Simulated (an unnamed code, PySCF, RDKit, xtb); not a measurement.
# C8H6BF3Se: ranking a sample of isomers, part 3 of 3

A sample of isomers of C8H6BF3Se is drawn. Aim: find which of them has the lowest free energy at 298.15 K, then its properties. The sample is small against all isomers, and the most stable one of this formula need not be in it. One structure proposed beforehand is put among the starts (marked given), to see whether the search confirms or beats it.

xtb, the unnamed code and PySCF; isolated molecules. The steps go on from the part before.

## 12. The ranking

Energies in kcal/mol from c554a; G adds the thermal terms to the PBE0-D4/def2-TZVP energy. The columns left of the relaxed level are at the tight-binding geometries.

```tsv
label	SMILES	spin	GFN2-xTB	HF/STO-3G	r2SCAN-D4/def2-SVP	r2SCAN-D4/def2-SVP, relaxed	PBE0-D4/def2-TZVP	G	share at equilibrium
c554a	CC#CB1C=CC=C(C(F)(F)F)[Se]1	singlet	0.0	0.0	0.0	0.0	0.0	0.0	75.6 %
c463a	FC(F)(F)CC#CB1C=CC=C[Se]1	singlet	2.2	-0.2	0.3	0.7	-0.4	0.7	24.2 %
c209c	FC(F)(F)C=C=CB1C=CC=C[Se]1	singlet	8.6	18.6	3.2	3.7	2.9	3.4	0.2 %
```

Lowest found: c554a, `CC#CB1C=CC=C(C(F)(F)F)[Se]1`, a singlet. Some bond lengths: C1–C2 1.449 Å, C2–C3 1.226 Å, C4–C5 1.374 Å, C5–C6 1.430 Å, C6–C7 1.366 Å, C7–C8 1.508 Å, C3–B9 1.512 Å, C4–B9 1.524 Å, C8–F10 1.342 Å, C8–F11 1.344 Å, C8–F12 1.344 Å, C7–Se13 1.871 Å, B9–Se13 1.951 Å, C1–H14 1.102 Å, C1–H15 1.103 Å, C1–H16 1.102 Å. Some angles: C1–C2–C3 179.8°, C2–C3–B9 179.6°, C4–C5–C6 125.9°, C5–C4–B9 125.2°, C5–C6–C7 125.8°, C6–C7–C8 121.0°, C6–C7–Se13 124.9°, C8–C7–Se13 114.1°, C7–C8–F10 112.1°, C7–C8–F11 111.3°.

```xyz
19

C    -4.7047    0.6148    0.0777
C    -3.2870    0.3173    0.0426
C    -2.0876    0.0628    0.0161
C     0.0233   -1.6237   -0.1083
C     1.3727   -1.8806   -0.1339
C     2.4144   -0.9021   -0.0777
C     2.2374    0.4493    0.0108
C     3.4189    1.3848    0.0627
B    -0.6066   -0.2395   -0.0141
F     4.5873    0.7261    0.0167
F     3.4133    2.1174    1.1900
F     3.4031    2.2498   -0.9663
Se    0.5768    1.3091    0.0777
H    -4.9326    1.5416   -0.4738
H    -5.0475    0.7545    1.1165
H    -5.2996   -0.2012   -0.3637
H    -0.6405   -2.4955   -0.1610
H     1.7125   -2.9210   -0.2038
H     3.4466   -1.2638   -0.1083
```

## 13. Density, orbitals and dipole (PBE0/def2-SVPD)

The input, input.yaml:

```yaml
crystal:
  periodic: [false, false, false]
  atoms:
    - {symbol: C, position_ang: [-4.704737, 0.614803, 0.077726]}
    - {symbol: C, position_ang: [-3.287012, 0.317275, 0.042638]}
    - {symbol: C, position_ang: [-2.087642, 0.062845, 0.016065]}
    - {symbol: C, position_ang: [0.023308, -1.623708, -0.108277]}
    - {symbol: C, position_ang: [1.372659, -1.880560, -0.133904]}
    - {symbol: C, position_ang: [2.414367, -0.902140, -0.077726]}
    - {symbol: C, position_ang: [2.237444, 0.449284, 0.010824]}
    - {symbol: C, position_ang: [3.418882, 1.384754, 0.062734]}
    - {symbol: B, position_ang: [-0.606646, -0.239524, -0.014133]}
    - {symbol: F, position_ang: [4.587271, 0.726053, 0.016720]}
    - {symbol: F, position_ang: [3.413292, 2.117396, 1.189963]}
    - {symbol: F, position_ang: [3.403090, 2.249805, -0.966290]}
    - {symbol: Se, position_ang: [0.576838, 1.309141, 0.077686]}
    - {symbol: H, position_ang: [-4.932613, 1.541588, -0.473787]}
    - {symbol: H, position_ang: [-5.047454, 0.754518, 1.116532]}
    - {symbol: H, position_ang: [-5.299569, -0.201245, -0.363691]}
    - {symbol: H, position_ang: [-0.640540, -2.495474, -0.160972]}
    - {symbol: H, position_ang: [1.712480, -2.921019, -0.203789]}
    - {symbol: H, position_ang: [3.446602, -1.263793, -0.108319]}
basis:
  gaussian: {orbitals: def2-SVPD}
total_charge: 0
hamiltonian: {xc: pbe0}
output: {forces: true, orbitals: {seedname: orbitals}}
```

The run is started by

```bash
dft run input.yaml --threads 8 --pin off --max-ram 13920MiB --events-out events.jsonl --progress --plain --runs-dir runs
```

Log, shortened:

```text
Warning: RAYON_NUM_THREADS=8 ignored (pool sized by the plan → 8); use --threads N
Functional definition: PBE0
  name "PBE0"
[...]
2924 factors; their error is unknown
[...]
mean field -82523.66170419 eV, -3032.6886310821 hartree, gradient 3.5e-5 eV, S^2 0.000000; 0 other end points of the search recorded, 0 dependent functions left out
[...]
reference -82523.66176243 eV, -3032.6886332222 hartree; 60, 60 occupied and 278, 278 virtual orbitals, 2924 factors
[...]
Atom 14 at    -5.047454     0.754518     1.116532 Å, force     0.039846    -0.012660    -0.056733 eV/Å
Atom 15 at    -5.299569    -0.201245    -0.363691 Å, force     0.057634     0.040975     0.022697 eV/Å
Atom 16 at    -0.640540    -2.495474    -0.160972 Å, force     0.069493     0.074431     0.005998 eV/Å
Atom 17 at     1.712480    -2.921019    -0.203789 Å, force    -0.049805     0.095741     0.006598 eV/Å
Atom 18 at     3.446602    -1.263793    -0.108319 Å, force    -0.092782     0.035654     0.003921 eV/Å
Dipole moment:    -0.555332    -0.407797    -0.017749 e Å
```

Run time: 15 s. Hardware: 8 threads of Arm Neoverse V1, shared host; peak memory 2.4 GiB.

## 14. Electronic excitations (TD-CAM-B3LYP/def2-SVPD)

An in-house driver calls PySCF's response routines at TD-CAM-B3LYP/def2-SVPD; it has no typed input.

Log:

```text
coarse grid: 84688 points
cycle   1  E = -3033.3091520055  dE =  1.474e+00  |g| = 9.993e-01  |ddm| = 1.436e+01
cycle   2  E = -3033.1888526409  dE =  1.203e-01  |g| = 1.343e+00  |ddm| = 4.200e+00
cycle   3  E = -3033.5080786948  dE = -3.192e-01  |g| = 1.431e-01  |ddm| = 2.821e+00
cycle   4  E = -3033.5117889863  dE = -3.710e-03  |g| = 8.463e-02  |ddm| = 5.584e-01
cycle   5  E = -3033.5135455374  dE = -1.757e-03  |g| = 2.657e-02  |ddm| = 2.854e-01
cycle   6  E = -3033.5136952087  dE = -1.497e-04  |g| = 6.878e-03  |ddm| = 5.728e-02
cycle   7  E = -3033.5137080763  dE = -1.287e-05  |g| = 2.620e-03  |ddm| = 2.321e-02
cycle   8  E = -3033.5137105592  dE = -2.483e-06  |g| = 5.957e-04  |ddm| = 1.044e-02
final grid: 180992 points
cycle   9  E = -3033.5137465035  dE = -3.281e-07  |g| = 5.590e-04  |ddm| = 8.882e-03
cycle  10  E = -3033.5137464713  dE =  3.216e-08  |g| = 8.329e-04  |ddm| = 2.971e-03
cycle  11  E = -3033.5137466492  dE = -1.779e-07  |g| = 1.223e-04  |ddm| = 1.664e-03
cycle  12  E = -3033.5137466598  dE = -1.056e-08  |g| = 7.877e-05  |ddm| = 5.615e-04
cycle  13  E = -3033.5137466650  dE = -5.160e-09  |g| = 2.873e-05  |ddm| = 5.566e-04
cycle  14  E = -3033.5137466652  dE = -2.483e-10  |g| = 4.852e-06  |ddm| = 1.199e-04
converged SCF energy = -3033.5137466652

Static polarisability (au): isotropic 144.671, principal 85.593 136.873 211.547

Singlet excitations
state   eV       nm        f      main configurations
  1   4.0717    304.5   0.17650   H->L 0.94
  2   4.2795    289.7   0.00086   H-1->L 0.78, H-1->L+1 0.17
  3   5.0404    246.0   0.00324   H-2->L 0.54, H->L+1 0.40
  4   5.2946    234.2   0.00169   H-4->L 0.56, H-1->L+1 0.35
  5   5.3875    230.1   0.36588   H-2->L 0.35, H->L+1 0.29, H-3->L 0.17
  6   5.7624    215.2   0.04846   H-3->L 0.62, H->L+1 0.23
  7   5.9539    208.2   0.00039   H-1->L+1 0.25, H-4->L 0.17, H->L+4 0.15
  8   6.0077    206.4   0.00015   H-4->L 0.23, H->L+4 0.17, H-1->L+1 0.15

Triplet excitations (Tamm-Dancoff, eV): 2.7463 3.5889 4.0131
```

The roots found:

```tsv
excited state	energy (eV)	strength
1	4.072	0.1765
2	4.279	0.0009
3	5.040	0.0032
4	5.295	0.0017
5	5.388	0.3659
6	5.762	0.0485
7	5.954	0.0004
8	6.008	0.0001
```

## 15. NMR shieldings (GIAO PBE0/pcSseg-1)

An in-house driver calls PySCF's response routines at GIAO PBE0/pcSseg-1; it has no typed input.

Log:

```text
coarse grid: 84688 points
cycle   1  E = -3032.8989087828  dE =  1.154e+00  |g| = 1.190e+00  |ddm| = 4.863e+00
cycle   2  E = -3032.5782494277  dE =  3.207e-01  |g| = 1.679e+00  |ddm| = 1.876e+00
cycle   3  E = -3033.0585456914  dE = -4.803e-01  |g| = 3.752e-01  |ddm| = 1.478e+00
cycle   4  E = -3033.0884381894  dE = -2.989e-02  |g| = 1.817e-01  |ddm| = 4.745e-01
cycle   5  E = -3033.0965767113  dE = -8.139e-03  |g| = 5.106e-02  |ddm| = 1.650e-01
cycle   6  E = -3033.0970697755  dE = -4.931e-04  |g| = 2.088e-02  |ddm| = 5.223e-02
cycle   7  E = -3033.0971748750  dE = -1.051e-04  |g| = 3.762e-03  |ddm| = 1.759e-02
cycle   8  E = -3033.0971781044  dE = -3.229e-06  |g| = 9.544e-04  |ddm| = 4.529e-03
final grid: 180992 points
cycle   9  E = -3033.0972467702  dE =  2.616e-07  |g| = 1.450e-03  |ddm| = 3.627e-03
cycle  10  E = -3033.0972454708  dE =  1.299e-06  |g| = 2.641e-03  |ddm| = 3.858e-03
cycle  11  E = -3033.0972473275  dE = -1.857e-06  |g| = 3.852e-04  |ddm| = 2.372e-03
cycle  12  E = -3033.0972473619  dE = -3.442e-08  |g| = 9.464e-05  |ddm| = 3.450e-04
cycle  13  E = -3033.0972473642  dE = -2.226e-09  |g| = 1.910e-05  |ddm| = 9.252e-05
cycle  14  E = -3033.0972473643  dE = -8.640e-11  |g| = 6.828e-06  |ddm| = 2.404e-05
converged SCF energy = -3033.0972473643

GIAO shielding tensors (ppm)
atom      isotropic    diamagn.    paramagn.     s11        s22        s33       span
  0 C      177.081     250.844     -73.763    169.130    169.375    192.739     23.609
  1 C       52.038     276.137    -224.098    -14.227     -8.958    179.300    193.526
  2 C       93.516     257.404    -163.888      1.194      2.243    277.112    275.918
  3 C       41.069     259.496    -218.427    -85.757     23.840    185.125    270.882
  4 C       35.287     252.520    -217.233    -80.098     19.581    166.377    246.475
  5 C       51.461     250.975    -199.514    -57.259     38.626    173.016    230.274
  6 C       28.260     263.247    -234.987    -79.366     22.565    141.581    220.948
  7 C       54.075     246.437    -192.362     48.960     50.397     62.868     13.908
  8 B       58.025     194.545    -136.520      1.375     48.176    124.525    123.150
  9 F      268.714     470.045    -201.331    186.710    268.857    350.573    163.863
 10 F      235.071     473.891    -238.820    158.987    224.271    321.956    162.969
 11 F      234.963     473.843    -238.880    158.740    224.312    321.838    163.098
 12 Se    1177.058    3002.670   -1825.612    612.294    997.451   1921.429   1309.135
 13 H       28.964      27.603       1.361     23.983     27.564     35.343     11.360
 14 H       28.943      27.035       1.909     24.404     27.118     35.308     10.904
 15 H       28.980      26.107       2.873     23.923     27.239     35.779     11.857
 16 H       23.593      30.835      -7.242     20.898     21.883     27.999      7.101
 17 H       23.281      28.665      -5.384     19.323     23.881     26.640      7.317
 18 H       23.353      29.920      -6.567     18.847     22.213     28.998     10.151
```

Isotropic shieldings, averaged over atoms that the bond graph makes equivalent (absolute, not shifts; non-relativistic, which misses 10 ppm and more beside bromine and heavier atoms):

```tsv
atoms	shielding (ppm)
C1	177.1
C2	52.0
C3	93.5
C4	41.1
C5	35.3
C6	51.5
C7	28.3
C8	54.1
B9	58.0
F10, F11, F12	246.2
Se13	1177.1
H14, H15, H16	28.96
H17	23.59
H18	23.28
H19	23.35
```

## 16. The cation at the same geometry (PBE0/def2-SVPD)

Edit input.yaml of step 13 so:

```diff
@@ -23,5 +23,9 @@
 basis:
-  gaussian: {orbitals: def2-SVPD}
-total_charge: 0
-hamiltonian: {xc: pbe0}
-output: {forces: true, orbitals: {seedname: orbitals}}
+  gaussian:
+    orbitals: def2-SVPD
+total_charge: 1
+magnetization:
+  spin_polarized: true
+  initial_magnetization: 1
+hamiltonian:
+  xc: pbe0
```

The run is started by

```bash
dft run input.yaml --threads 8 --pin off --max-ram 13920MiB --events-out events.jsonl --progress --plain --runs-dir runs
```

Log, shortened:

```text
Warning: RAYON_NUM_THREADS=8 ignored (pool sized by the plan → 8); use --threads N
[... 2 set-up lines as earlier in the session ...]
[...]
2924 factors; their error is unknown
[...]
mean field -82515.08189963 eV, -3032.3733290802 hartree, gradient 3.6e-5 eV, S^2 0.780671; 4 other end points of the search recorded, 0 dependent functions left out
reference -82515.08196095 eV, -3032.3733313334 hartree; 60, 59 occupied and 278, 279 virtual orbitals, 2924 factors
Total energy: -82515.08196095 eV, -3032.3733313334 hartree
```

It took 33 s on 8 threads of Arm Neoverse V1, shared host; peak memory 2.6 GiB.

Difference from the parent: 8.58 eV.

## 17. The anion at the same geometry (PBE0/def2-SVPD)

Edit input.yaml of step 16 so:

```diff
@@ -25,3 +25,2 @@
     orbitals: def2-SVPD
-total_charge: 1
 magnetization:
@@ -29,3 +28,6 @@
   initial_magnetization: 1
+scf:
+  lower_state_search: "off"
+total_charge: -1
 hamiltonian:
-  xc: pbe0
+  xc: {name: PBE0}
```

The run is started by

```bash
dft run input.yaml --threads 8 --pin off --max-ram 13920MiB --events-out events.jsonl --progress --plain --runs-dir runs
```

Log, shortened:

```text
Warning: RAYON_NUM_THREADS=8 ignored (pool sized by the plan → 8); use --threads N
[... 2 set-up lines as earlier in the session ...]
[...]
2924 factors; their error is unknown
[...]
mean field -82524.60229891 eV, -3032.7231973006 hartree, gradient 5.6e-6 eV, S^2 0.767703; 0 other end points of the search recorded, 0 dependent functions left out
reference -82524.60235723 eV, -3032.7231994437 hartree; 61, 60 occupied and 277, 278 virtual orbitals, 2924 factors
Total energy: -82524.60235723 eV, -3032.7231994437 hartree
Checks for a lower state left out: stability, starts, cluster_reference, orbital_swaps, neighbouring_geometries, increment
```

Run time: 17 s. Hardware: 8 threads of Arm Neoverse V1, shared host; peak memory 2.4 GiB.

Parent less the species with the added electron: 0.94 eV.

## 18. The triplet at the same geometry (PBE0/def2-SVPD)

The input, input.yaml:

```yaml
crystal:
  periodic: [false, false, false]
  atoms:
    - symbol: C
      position_ang: [-4.704737, 0.614803, 0.077726]
    - symbol: C
      position_ang: [-3.287012, 0.317275, 0.042638]
    - symbol: C
      position_ang: [-2.087642, 0.062845, 0.016065]
    - symbol: C
      position_ang: [0.023308, -1.623708, -0.108277]
    - symbol: C
      position_ang: [1.372659, -1.880560, -0.133904]
    - symbol: C
      position_ang: [2.414367, -0.902140, -0.077726]
    - symbol: C
      position_ang: [2.237444, 0.449284, 0.010824]
    - symbol: C
      position_ang: [3.418882, 1.384754, 0.062734]
    - symbol: B
      position_ang: [-0.606646, -0.239524, -0.014133]
    - symbol: F
      position_ang: [4.587271, 0.726053, 0.016720]
    - symbol: F
      position_ang: [3.413292, 2.117396, 1.189963]
    - symbol: F
      position_ang: [3.403090, 2.249805, -0.966290]
    - symbol: Se
      position_ang: [0.576838, 1.309141, 0.077686]
    - symbol: H
      position_ang: [-4.932613, 1.541588, -0.473787]
    - symbol: H
      position_ang: [-5.047454, 0.754518, 1.116532]
    - symbol: H
      position_ang: [-5.299569, -0.201245, -0.363691]
    - symbol: H
      position_ang: [-0.640540, -2.495474, -0.160972]
    - symbol: H
      position_ang: [1.712480, -2.921019, -0.203789]
    - symbol: H
      position_ang: [3.446602, -1.263793, -0.108319]
basis:
  gaussian:
    orbitals: def2-SVPD
magnetization:
  spin_polarized: true
  initial_magnetization: 2
hamiltonian:
  xc: {name: PBE0}
```

The run is started by

```bash
dft run input.yaml --threads 8 --pin off --max-ram 13920MiB --events-out events.jsonl --progress --plain --runs-dir runs
```

Log, shortened:

```text
Warning: RAYON_NUM_THREADS=8 ignored (pool sized by the plan → 8); use --threads N
[... 2 set-up lines as earlier in the session ...]
[...]
2924 factors; their error is unknown
[...]
mean field -82520.92508024 eV, -3032.5880620066 hartree, gradient 1.7e-5 eV, S^2 2.010603; 6 other end points of the search recorded, 0 dependent functions left out
reference -82520.92513835 eV, -3032.5880641425 hartree; 61, 59 occupied and 277, 279 virtual orbitals, 2924 factors
Total energy: -82520.92513835 eV, -3032.5880641425 hartree
```

Wall time 41 s (8 threads of Arm Neoverse V1, shared host); peak memory 2.7 GiB.

It lies 2.74 eV above the singlet.

## 19. What came out

The summary covers parts 1 to 3.

```
                                           quantity                                                                                value
                             lowest structure found                                                 CC#CB1C=CC=C(C(F)(F)F)[Se]1, singlet
                                      next finalist                         FC(F)(F)CC#CB1C=CC=C[Se]1, singlet, 0.7 kcal/mol higher in G
          share at equilibrium, among the finalists                                                                               75.6 %
                                             funnel  66 starts, 58 minima at GFN2-xTB, 15 screening runs, 1 rescued, 3 relaxed, 3 ranked
                     dipole moment (PBE0/def2-SVPD)                                                                               3.31 D
                       HOMO energy (PBE0/def2-SVPD)                                                                             -7.02 eV
                       LUMO energy (PBE0/def2-SVPD)                                                                             -2.47 eV
                     HOMO–LUMO gap (PBE0/def2-SVPD)                                                                              4.55 eV
         lowest excitation (TD-CAM-B3LYP/def2-SVPD)                                                                  4.07 eV (f = 0.176)
       strongest of the states computed, same level                                                                  5.39 eV (f = 0.366)
lowest triplet excitation, same level, Tamm-Dancoff                                                                              2.75 eV
                         vertical ionisation energy                                                                              8.58 eV
                         vertical electron affinity                                                                              0.94 eV
                      vertical triplet less singlet                                                                             +2.74 eV
```

**Reading.** The lowest structure found is `CC#CB1C=CC=C(C(F)(F)F)[Se]1`. Its margin of 0.7 kcal/mol is inside the likely error of PBE0-D4/def2-TZVP with harmonic terms (about 3 kcal/mol), so the order of the first two is not settled. The thermal terms turn the order: in electronic energy alone `FC(F)(F)CC#CB1C=CC=C[Se]1` is lowest. They come from GFN2-xTB, so the order rests on a rough term. With modes this soft, harmonic terms can't settle so small a difference. GFN2-xTB, r2SCAN-D4/def2-SVP and r2SCAN-D4/def2-SVP, relaxed already put its bonding pattern lowest among the structures in one piece; HF/STO-3G favours the singlet FC(F)(F)CC#CB1C=CC=C[Se]1. 11 minima inside the window were never screened. The search is not exhaustive (a finite list of starts, one conformer a finalist), so a lower isomer can't be ruled out. Only 40 drawn patterns were tried, so whole families of isomers are missing, and the result ranks this sample alone.
